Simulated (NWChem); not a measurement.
Molecule: imidazole (C$_{3}$H$_{4}$N$_{2}$); SMILES c1c[nH]cn1

```xyz
9

C     -0.9903    -0.6186     0.0000
C     -0.8768     0.7513     0.0000
N      0.4722     0.9939     0.0000
C      1.1001    -0.2123     0.0000
N      0.2446    -1.2028     0.0000
H     -1.9050    -1.2103     0.0000
H     -1.6140     1.5501     0.0000
H      0.9159     1.9027     0.0000
H      2.1867    -0.3029     0.0000
```
Atoms are numbered in this order, from 1.

Results from NWChem. Medium grid unless said otherwise, to which SCAN and Minnesota functionals are sensitive. Structure relaxed at the PBE0/def2-SVP level. B3LYP is NWChem's, with the RPA form of VWN correlation. Total energies of different functionals are on different scales.

| level | energy (Ha) | highest occupied level (eV) | orbital gap (eV) | dipole (D) |
|---|---|---|---|---|
| PBE/def2-TZVP | -226.0333 | -5.63 | 5.28 | 3.69 |
| B3LYP/def2-TZVP | -226.3071 | -6.46 | 6.86 | 3.76 |
| Hartree-Fock/def2-TZVP | -224.9000 | -8.68 | 12.09 | 3.89 |
| PBE0/def2-TZVP | -226.0429 | -6.66 | 7.32 | 3.77 |
| PW6B95/def2-TZVP | -226.5905 | -6.73 | 7.48 | 3.74 |
| r2SCAN/def2-TZVP | -226.1780 | -5.78 | 5.65 | 3.75 |
